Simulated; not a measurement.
**An N vacancy in wurtzite AlN, 95 atoms, charge 0**

How high is the barrier for this jump? The start is relaxed, a band joins it to the far end, and PBEsol and HSE06 are the levels used.

Method: density functional theory, PAW datasets, plane waves.

## 1. The system as built

95 atoms (48 Al, 47 N); a = 9.341 Å, b = 10.787 Å, c = 9.967 Å, α = 90.00°, β = 90.00°, γ = 90.00°. All atoms were shaken off their sites by about 0.02 Å along each axis. Defect site 1: (0.500, 0.583, 0.440). Starting moments add up to 1 μB.

Steps to follow: (2) PBEsol relaxation at the single k point (¼, ¼, ¼), on 1 × NVIDIA GB200 with 8 threads of Arm Neoverse-V2; (3) HSE06 single point at the single k point (¼, ¼, ¼), on 1 × NVIDIA GB200 with 8 threads of Arm Neoverse-V2; (4) PBEsol band at the single k point (¼, ¼, ¼), on 1 × NVIDIA GB200 with 8 threads of Arm Neoverse-V2; (5) HSE06 single point at the single k point (¼, ¼, ¼), on 1 × NVIDIA GB200 with 8 threads of Arm Neoverse-V2.

## 2. Relaxation of the positions (PBEsol)

Input file in.yaml:

```yaml
crystal:
  lattice:
    - [9.341448, 0.000000, 0.000000]
    - [0.000000, 10.786575, 0.000000]
    - [0.000000, 0.000000, 9.967057]
  atoms:
    - { symbol: Al, position: [0.169081, 0.083997, 0.248572] }
    - { symbol: Al, position: [0.171410, 0.085377, 0.747345] }
    - { symbol: Al, position: [0.999650, 0.332070, 0.249028] }
    - { symbol: Al, position: [0.999413, 0.335054, 0.747730] }
    - { symbol: Al, position: [0.499745, 0.081303, 0.250047] }
    - { symbol: Al, position: [0.501168, 0.085665, 0.748892] }
    - { symbol: Al, position: [0.333449, 0.332060, 0.248071] }
    - { symbol: Al, position: [0.329383, 0.334085, 0.750641] }
    - { symbol: Al, position: [0.167678, 0.583318, 0.248610] }
    - { symbol: Al, position: [0.162910, 0.582379, 0.752184] }
    - { symbol: Al, position: [0.999260, 0.831731, 0.252634] }
    - { symbol: Al, position: [0.999986, 0.831415, 0.747400] }
    - { symbol: Al, position: [0.834826, 0.086943, 0.249910] }
    - { symbol: Al, position: [0.830302, 0.084470, 0.748143] }
    - { symbol: Al, position: [0.666452, 0.333275, 0.249035] }
    - { symbol: Al, position: [0.669294, 0.329901, 0.749516] }
    - { symbol: Al, position: [0.500795, 0.582741, 0.249693], spin: 0.25 }
    - { symbol: Al, position: [0.502416, 0.583484, 0.749430] }
    - { symbol: Al, position: [0.330724, 0.836350, 0.250233] }
    - { symbol: Al, position: [0.332654, 0.832293, 0.746887] }
    - { symbol: Al, position: [0.832566, 0.582372, 0.251944] }
    - { symbol: Al, position: [0.830247, 0.583899, 0.745882] }
    - { symbol: Al, position: [0.669787, 0.829342, 0.245452] }
    - { symbol: Al, position: [0.669863, 0.831995, 0.747070] }
    - { symbol: Al, position: [0.000745, 0.169081, 0.499045] }
    - { symbol: Al, position: [0.999688, 0.164526, 0.001542] }
    - { symbol: Al, position: [0.333021, 0.166704, 0.502018] }
    - { symbol: Al, position: [0.330530, 0.166603, 0.997998] }
    - { symbol: Al, position: [0.168769, 0.419186, 0.496641] }
    - { symbol: Al, position: [0.163077, 0.412359, 0.999391] }
    - { symbol: Al, position: [0.999573, 0.668535, 0.499159] }
    - { symbol: Al, position: [0.002128, 0.667095, 0.996534] }
    - { symbol: Al, position: [0.665792, 0.167138, 0.501426] }
    - { symbol: Al, position: [0.663242, 0.167892, 0.994225] }
    - { symbol: Al, position: [0.499908, 0.412512, 0.499952], spin: 0.25 }
    - { symbol: Al, position: [0.499413, 0.418198, 0.000949] }
    - { symbol: Al, position: [0.330567, 0.670713, 0.499606], spin: 0.25 }
    - { symbol: Al, position: [0.334750, 0.667846, 0.996879] }
    - { symbol: Al, position: [0.170306, 0.916682, 0.497883] }
    - { symbol: Al, position: [0.164682, 0.917197, 0.999446] }
    - { symbol: Al, position: [0.836655, 0.417569, 0.494314] }
    - { symbol: Al, position: [0.833297, 0.414196, 0.002179] }
    - { symbol: Al, position: [0.664600, 0.667868, 0.500975], spin: 0.25 }
    - { symbol: Al, position: [0.671831, 0.668711, 0.995643] }
    - { symbol: Al, position: [0.500523, 0.918177, 0.497397] }
    - { symbol: Al, position: [0.499279, 0.913208, 0.996303] }
    - { symbol: Al, position: [0.832046, 0.917617, 0.499638] }
    - { symbol: Al, position: [0.831223, 0.916086, 0.997155] }
    - { symbol: N, position: [0.001972, 0.166032, 0.192522] }
    - { symbol: N, position: [0.993822, 0.164747, 0.692021] }
    - { symbol: N, position: [0.331927, 0.165511, 0.195822] }
    - { symbol: N, position: [0.335170, 0.167168, 0.690890] }
    - { symbol: N, position: [0.165373, 0.414169, 0.190286] }
    - { symbol: N, position: [0.166141, 0.418416, 0.689095] }
    - { symbol: N, position: [0.998253, 0.668890, 0.191891] }
    - { symbol: N, position: [0.001032, 0.662912, 0.689974] }
    - { symbol: N, position: [0.667373, 0.170289, 0.190335] }
    - { symbol: N, position: [0.664626, 0.167080, 0.690273] }
    - { symbol: N, position: [0.501039, 0.415723, 0.189495] }
    - { symbol: N, position: [0.499910, 0.416818, 0.690827] }
    - { symbol: N, position: [0.332275, 0.672817, 0.191180] }
    - { symbol: N, position: [0.336029, 0.666573, 0.687615] }
    - { symbol: N, position: [0.164223, 0.919587, 0.189425] }
    - { symbol: N, position: [0.169701, 0.915061, 0.692771] }
    - { symbol: N, position: [0.833479, 0.416598, 0.190070] }
    - { symbol: N, position: [0.831547, 0.413877, 0.689917] }
    - { symbol: N, position: [0.666403, 0.668336, 0.189723] }
    - { symbol: N, position: [0.662935, 0.667847, 0.689418] }
    - { symbol: N, position: [0.498832, 0.916355, 0.187347] }
    - { symbol: N, position: [0.497454, 0.916435, 0.689755] }
    - { symbol: N, position: [0.832286, 0.916540, 0.188098] }
    - { symbol: N, position: [0.833280, 0.914236, 0.688640] }
    - { symbol: N, position: [0.165202, 0.081740, 0.442748] }
    - { symbol: N, position: [0.166061, 0.082274, 0.940270] }
    - { symbol: N, position: [0.000024, 0.331405, 0.443329] }
    - { symbol: N, position: [0.999467, 0.330615, 0.938973] }
    - { symbol: N, position: [0.498602, 0.085471, 0.441579] }
    - { symbol: N, position: [0.502540, 0.086874, 0.938132] }
    - { symbol: N, position: [0.329362, 0.333537, 0.440129] }
    - { symbol: N, position: [0.331401, 0.334576, 0.937609] }
    - { symbol: N, position: [0.166079, 0.581670, 0.441475] }
    - { symbol: N, position: [0.166175, 0.584156, 0.937447] }
    - { symbol: N, position: [0.995334, 0.833058, 0.438491] }
    - { symbol: N, position: [0.002385, 0.836515, 0.939827] }
    - { symbol: N, position: [0.831465, 0.084981, 0.440046] }
    - { symbol: N, position: [0.837089, 0.084162, 0.939473] }
    - { symbol: N, position: [0.666733, 0.337544, 0.440077] }
    - { symbol: N, position: [0.665860, 0.331217, 0.937610] }
    - { symbol: N, position: [0.499032, 0.585070, 0.939751] }
    - { symbol: N, position: [0.333408, 0.837428, 0.439984] }
    - { symbol: N, position: [0.334726, 0.834018, 0.942761] }
    - { symbol: N, position: [0.834627, 0.579660, 0.440393] }
    - { symbol: N, position: [0.831015, 0.583893, 0.940283] }
    - { symbol: N, position: [0.660161, 0.831819, 0.440156] }
    - { symbol: N, position: [0.665098, 0.834606, 0.939067] }
  symmetry: { detect: false }
kpoints:
  mp_grid: { grid: [1, 1, 1], shift: [0.25, 0.25, 0.25] }
hamiltonian:
  xc: pbesol
magnetization:
  spin_polarized: true
scf:
  occupations: { method: fermi_dirac, width: 0.01 }
relax:
  f_tol: 0.03
  max_steps: 80
  escape_saddle: false
  adjacent_minimum: "off"
output:
  forces: true
  eigenvalues: true
  populations: true
```

Run with:

```
dft run in.yaml --threads 8 --pin off --max-ram 118750MiB --runs-dir r --events-out ev --progress --plain --backend cuda --devices 0, --max-vram 170GiB
```

Only the run's report was kept, not its log:

```tsv
item	value
plane waves	19611
k points	1
bands	285
electrons	379
SCF iterations of the last step	7
free energy (eV)	-43101.5546
E at zero smearing (eV)	-43101.5546
Fermi energy (eV)	10.505
magnetisation (μB)	1.000
largest force (eV/Å)	0.014 on atom 43
```

It took 5.9 s on 1 × NVIDIA GB200 with 8 threads of Arm Neoverse-V2, shared host; peak host memory 2 GiB.

The walk:

```tsv
accepted step	energy change (eV)	largest force component (eV/Å)	SCF cycles
1	0.000	1.337	13
2	-1.095	0.776	5
3	-1.536	0.160	5
4	-1.552	0.048	9
5	-1.553	0.033	7
6	-1.554	0.010	7
```

Largest shifts, less the median shift:

```tsv
atom	shift (Å)	dx	dy	dz
Al35	0.123	-0.012	0.062	-0.105
Al37	0.111	0.106	0.003	0.032
N92	0.092	-0.066	0.062	0.018
Al17	0.091	-0.019	-0.089	-0.005
N94	0.090	0.073	0.053	-0.007
N61	0.087	0.027	-0.082	0.011
N60	0.083	-0.004	0.034	-0.076
N59	0.083	-0.014	-0.057	-0.058
```

The shell about the vacant site (Å):

```tsv
atom	before (Å)	after (Å)	own shift (Å)
Al35	1.939	1.849	0.123
Al37	1.937	1.862	0.111
Al43	1.890	1.879	0.079
Al17	1.892	1.900	0.092
N60	3.082	3.000	0.084
N67	3.075	3.023	0.058
N61	3.084	3.037	0.088
N92	3.126	3.060	0.091
```

Spacing of the frontier levels at the single k point (¼, ¼, ¼): 0.71 eV (10.150 to 10.860 eV).

Largest Löwdin moments: Al43 +0.17, Al17 +0.17, Al37 +0.15, Al35 +0.12, N59 +0.05, N68 +0.03.

## 3. Single point with HSE06

Input file in.yaml:

```yaml
crystal:
  lattice:
    - [9.341448, 0.000000, 0.000000]
    - [0.000000, 10.786575, 0.000000]
    - [0.000000, 0.000000, 9.967057]
  atoms:
    - { symbol: Al, position: [0.166070, 0.082595, 0.248858] }
    - { symbol: Al, position: [0.166220, 0.084047, 0.748878] }
    - { symbol: Al, position: [0.999583, 0.333373, 0.248574] }
    - { symbol: Al, position: [0.999616, 0.333853, 0.748800] }
    - { symbol: Al, position: [0.499585, 0.083016, 0.248669] }
    - { symbol: Al, position: [0.499678, 0.083904, 0.748649] }
    - { symbol: Al, position: [0.332234, 0.331873, 0.247566] }
    - { symbol: Al, position: [0.333053, 0.334484, 0.745537] }
    - { symbol: Al, position: [0.167791, 0.582800, 0.250892] }
    - { symbol: Al, position: [0.165648, 0.583800, 0.750026] }
    - { symbol: Al, position: [0.999606, 0.832796, 0.250044] }
    - { symbol: Al, position: [0.999742, 0.833551, 0.749856] }
    - { symbol: Al, position: [0.833183, 0.082683, 0.248891] }
    - { symbol: Al, position: [0.833128, 0.084263, 0.748891] }
    - { symbol: Al, position: [0.666797, 0.331862, 0.247411] }
    - { symbol: Al, position: [0.666069, 0.334582, 0.745557] }
    - { symbol: Al, position: [0.498737, 0.574417, 0.249111], spin: 0.25 }
    - { symbol: Al, position: [0.499921, 0.585385, 0.747521] }
    - { symbol: Al, position: [0.333416, 0.832991, 0.249090] }
    - { symbol: Al, position: [0.332800, 0.834469, 0.750763] }
    - { symbol: Al, position: [0.831240, 0.582777, 0.250892] }
    - { symbol: Al, position: [0.834008, 0.583791, 0.750569] }
    - { symbol: Al, position: [0.665800, 0.832933, 0.249227] }
    - { symbol: Al, position: [0.666887, 0.834774, 0.751319] }
    - { symbol: Al, position: [0.999734, 0.168297, 0.498631] }
    - { symbol: Al, position: [0.999698, 0.166663, 0.998855] }
    - { symbol: Al, position: [0.332772, 0.165746, 0.498582] }
    - { symbol: Al, position: [0.332960, 0.166773, 0.997890] }
    - { symbol: Al, position: [0.166892, 0.417894, 0.498845] }
    - { symbol: Al, position: [0.166504, 0.416522, 0.998410] }
    - { symbol: Al, position: [0.999565, 0.667150, 0.499915] }
    - { symbol: Al, position: [0.999745, 0.666325, 0.001168] }
    - { symbol: Al, position: [0.666149, 0.166356, 0.498458] }
    - { symbol: Al, position: [0.666351, 0.166777, 0.997925] }
    - { symbol: Al, position: [0.498649, 0.418215, 0.489308], spin: 0.25 }
    - { symbol: Al, position: [0.499635, 0.415012, 0.994684] }
    - { symbol: Al, position: [0.341988, 0.670886, 0.502736], spin: 0.25 }
    - { symbol: Al, position: [0.333791, 0.665957, 0.999487] }
    - { symbol: Al, position: [0.165595, 0.917225, 0.499568] }
    - { symbol: Al, position: [0.166155, 0.916549, 0.999500] }
    - { symbol: Al, position: [0.832050, 0.417995, 0.498942] }
    - { symbol: Al, position: [0.832802, 0.416428, 0.998586] }
    - { symbol: Al, position: [0.658640, 0.672265, 0.503965], spin: 0.25 }
    - { symbol: Al, position: [0.665409, 0.665872, 0.999840] }
    - { symbol: Al, position: [0.499828, 0.916286, 0.499526] }
    - { symbol: Al, position: [0.499645, 0.917022, 0.999796] }
    - { symbol: Al, position: [0.834133, 0.917920, 0.499630] }
    - { symbol: Al, position: [0.833342, 0.916633, 0.999644] }
    - { symbol: N, position: [0.999655, 0.166454, 0.189854] }
    - { symbol: N, position: [0.999718, 0.167518, 0.689626] }
    - { symbol: N, position: [0.332420, 0.165472, 0.188967] }
    - { symbol: N, position: [0.333134, 0.167080, 0.689249] }
    - { symbol: N, position: [0.166443, 0.416492, 0.189541] }
    - { symbol: N, position: [0.165839, 0.417575, 0.689516] }
    - { symbol: N, position: [0.999503, 0.665562, 0.192649] }
    - { symbol: N, position: [0.999710, 0.667031, 0.690579] }
    - { symbol: N, position: [0.666809, 0.165470, 0.189030] }
    - { symbol: N, position: [0.666150, 0.167255, 0.689157] }
    - { symbol: N, position: [0.499612, 0.410387, 0.183521] }
    - { symbol: N, position: [0.499528, 0.419883, 0.683081] }
    - { symbol: N, position: [0.335209, 0.665110, 0.192157] }
    - { symbol: N, position: [0.331387, 0.667857, 0.693457] }
    - { symbol: N, position: [0.166113, 0.915731, 0.190143] }
    - { symbol: N, position: [0.166310, 0.917271, 0.690610] }
    - { symbol: N, position: [0.832677, 0.416401, 0.189683] }
    - { symbol: N, position: [0.833372, 0.417653, 0.689632] }
    - { symbol: N, position: [0.663252, 0.664745, 0.192841] }
    - { symbol: N, position: [0.668660, 0.668255, 0.694450] }
    - { symbol: N, position: [0.499626, 0.916450, 0.190181] }
    - { symbol: N, position: [0.499847, 0.916974, 0.690847] }
    - { symbol: N, position: [0.833167, 0.915752, 0.190277] }
    - { symbol: N, position: [0.833305, 0.917502, 0.690720] }
    - { symbol: N, position: [0.165505, 0.083587, 0.439854] }
    - { symbol: N, position: [0.166164, 0.083143, 0.939759] }
    - { symbol: N, position: [0.999471, 0.335501, 0.439606] }
    - { symbol: N, position: [0.999648, 0.333330, 0.939782] }
    - { symbol: N, position: [0.499622, 0.083309, 0.439685] }
    - { symbol: N, position: [0.499672, 0.083357, 0.939467] }
    - { symbol: N, position: [0.331110, 0.331810, 0.438658] }
    - { symbol: N, position: [0.332419, 0.333113, 0.936474] }
    - { symbol: N, position: [0.171469, 0.585443, 0.442095] }
    - { symbol: N, position: [0.166204, 0.583409, 0.941329] }
    - { symbol: N, position: [0.999656, 0.833460, 0.440855] }
    - { symbol: N, position: [0.999716, 0.832792, 0.940860] }
    - { symbol: N, position: [0.833681, 0.084349, 0.439849] }
    - { symbol: N, position: [0.833150, 0.083212, 0.939795] }
    - { symbol: N, position: [0.667071, 0.332899, 0.438518] }
    - { symbol: N, position: [0.666859, 0.333108, 0.936515] }
    - { symbol: N, position: [0.499659, 0.582489, 0.939125] }
    - { symbol: N, position: [0.332070, 0.835867, 0.439235] }
    - { symbol: N, position: [0.333155, 0.833171, 0.941599] }
    - { symbol: N, position: [0.827596, 0.585319, 0.442099] }
    - { symbol: N, position: [0.833163, 0.583351, 0.941839] }
    - { symbol: N, position: [0.667990, 0.836644, 0.439313] }
    - { symbol: N, position: [0.666293, 0.833192, 0.942085] }
  symmetry: { detect: false }
kpoints:
  mp_grid: { grid: [1, 1, 1], shift: [0.25, 0.25, 0.25] }
hamiltonian:
  xc: hse06
magnetization:
  spin_polarized: true
scf:
  occupations: { method: fermi_dirac, width: 0.01 }
output:
  forces: true
  eigenvalues: true
  populations: true
  eigenstates: { kpoints: [[0.25, 0.25, 0.25]], e_range: [-6.0, 6.0], localisation: true }
```

Run with:

```
dft run in.yaml --threads 8 --pin off --max-ram 118750MiB --runs-dir r --events-out ev --progress --plain --backend cuda --devices 0, --max-vram 170GiB
```

The log of this run was not kept. Its report gave:

```tsv
item	value
plane waves	19611
k points	1
bands	285
electrons	379
SCF iterations	23
outer exchange loops	2
free energy (eV)	-43996.1100
E at zero smearing (eV)	-43996.1100
Fermi energy (eV)	10.614
magnetisation (μB)	1.000
largest force (eV/Å)	0.178 on atom 37
```

Wall time 24 s (1 × NVIDIA GB200 with 8 threads of Arm Neoverse-V2, shared host); peak host memory 3.5 GiB.

At the single k point (¼, ¼, ¼) the filled levels end at 9.780 eV and the empty ones begin at 11.450 eV, a spacing of 1.67 eV.

The states next to the gap (eigenstates.tsv), from the top filled level:

```tsv
level (eV)	spin	filling	atoms sharing it	main element	its share	largest atom
0.00	up	1.00	10.7	Al	0.68	Al43 (0.16)
1.67	down	0.00	13.3	Al	0.67	Al17 (0.16)
1.68	up	0.00	12.7	Al	0.67	Al37 (0.15)
1.74	up	0.00	13.4	Al	0.66	Al35 (0.16)
1.79	down	0.00	12.8	Al	0.67	Al37 (0.16)
1.83	down	0.00	12.6	Al	0.67	Al35 (0.18)
```

The largest force by HSE06 is 0.18 eV/Å, on Al37: the geometry is not this level's minimum.

Largest Löwdin moments: Al17 +0.17, Al43 +0.17, Al37 +0.15, Al35 +0.13, N59 +0.06, N68 +0.03.

## 4. The band

Input file in.yaml:

```yaml
crystal:
  lattice:
    - [9.341448, 0.000000, 0.000000]
    - [0.000000, 10.786575, 0.000000]
    - [0.000000, 0.000000, 9.967057]
  atoms:
    - { symbol: Al, position: [0.166070, 0.082595, 0.248858] }
    - { symbol: Al, position: [0.166220, 0.084047, 0.748878] }
    - { symbol: Al, position: [0.999583, 0.333373, 0.248574] }
    - { symbol: Al, position: [0.999616, 0.333853, 0.748800] }
    # ... 12 atom lines left out here ...
    - { symbol: Al, position: [0.498737, 0.574417, 0.249111], spin: 0.25 }
    # ... 17 atom lines left out here ...
    - { symbol: Al, position: [0.498649, 0.418215, 0.489308], spin: 0.25 }
    # ... 1 atom line left out here ...
    - { symbol: Al, position: [0.341988, 0.670886, 0.502736], spin: 0.25 }
    # ... 5 atom lines left out here ...
    - { symbol: Al, position: [0.658640, 0.672265, 0.503965], spin: 0.25 }
    # ... 18 atom lines left out here ...
    - { symbol: N, position: [0.331387, 0.667857, 0.693457] }
    # ... 4 atom lines left out here ...
    - { symbol: N, position: [0.663252, 0.664745, 0.192841] }
    - { symbol: N, position: [0.668660, 0.668255, 0.694450] }
    # ... 18 atom lines left out here ...
    - { symbol: N, position: [0.667071, 0.332899, 0.438518] }
    # ... 4 atom lines left out here ...
    - { symbol: N, position: [0.827596, 0.585319, 0.442099] }
    # ... 1 atom line left out here ...
    - { symbol: N, position: [0.667990, 0.836644, 0.439313] }
    # ... 1 atom line left out here ...
  symmetry: { detect: false }
kpoints:
  mp_grid: { grid: [1, 1, 1], shift: [0.25, 0.25, 0.25] }
hamiltonian:
  xc: pbesol
magnetization:
  spin_polarized: true
scf:
  occupations: { method: fermi_dirac, width: 0.01 }
neb:
  images: 5
  f_tol: 0.06
  max_iterations: 90
  relax_end_points: true
  final_atoms:
    - { symbol: Al, position: [0.166070, 0.082595, 0.248858] }
    - { symbol: Al, position: [0.166220, 0.084047, 0.748878] }
    - { symbol: Al, position: [0.999583, 0.333373, 0.248574] }
    - { symbol: Al, position: [0.999616, 0.333853, 0.748800] }
    # ... 12 atom lines left out here ...
    - { symbol: Al, position: [0.498737, 0.574417, 0.249111], spin: 0.25 }
    # ... 17 atom lines left out here ...
    - { symbol: Al, position: [0.498649, 0.418215, 0.489308], spin: 0.25 }
    # ... 1 atom line left out here ...
    - { symbol: Al, position: [0.341988, 0.670886, 0.502736], spin: 0.25 }
    # ... 5 atom lines left out here ...
    - { symbol: Al, position: [0.658640, 0.672265, 0.503965], spin: 0.25 }
    # ... 18 atom lines left out here ...
    - { symbol: N, position: [0.331387, 0.667857, 0.693457] }
    # ... 4 atom lines left out here ...
    - { symbol: N, position: [0.663252, 0.664745, 0.192841] }
    - { symbol: N, position: [0.668660, 0.668255, 0.694450] }
    # ... 18 atom lines left out here ...
    - { symbol: N, position: [0.667071, 0.332899, 0.438518] }
    # ... 4 atom lines left out here ...
    - { symbol: N, position: [0.500000, 0.583330, 0.439500] }
    # ... 1 atom line left out here ...
    - { symbol: N, position: [0.667990, 0.836644, 0.439313] }
    # ... 1 atom line left out here ...
```

Run with:

```
dft run in.yaml --threads 8 --pin off --max-ram 118750MiB --runs-dir r --events-out ev --progress --plain --backend cuda --devices 0, --max-vram 170GiB
```

The log of this run was not kept. Its report gave:

```tsv
item	value
plane waves	19611
k points	1
bands	285
electrons	379
SCF iterations of the last step	5
free energy (eV)	-43098.7317
E at zero smearing (eV)	-43098.7317
Fermi energy (eV)	9.128
magnetisation (μB)	1.000
largest force (eV/Å)	0.001 on atom 92
```

It took 61 s on 1 × NVIDIA GB200 with 8 threads of Arm Neoverse-V2, shared host; peak host memory 2.9 GiB.

Images of the final band:

```tsv
image	path (Å)	energy (eV)	N92: x	y	z (Å)
0	0.00	0.000	7.731	6.314	4.406
1	0.62	1.116	7.262	6.119	4.286
2	1.24	2.440	6.733	5.897	4.133
3	1.87	2.823	6.154	5.822	4.090
4	2.48	2.356	5.590	5.893	4.096
5	3.08	1.168	5.136	6.101	4.256
6	3.69	0.000	4.717	6.315	4.406
```

At the highest image the nearest atoms to N92 are Al43 at 1.80 Å, Al35 at 2.05 Å, Al17 at 2.09 Å, Al41 at 2.15 Å, Al21 at 2.19 Å.

The barrier read from these images is 2.82 eV, at the single k point (¼, ¼, ¼) in a cell of 95 atoms.

(Part 1 of 2 ends here.)
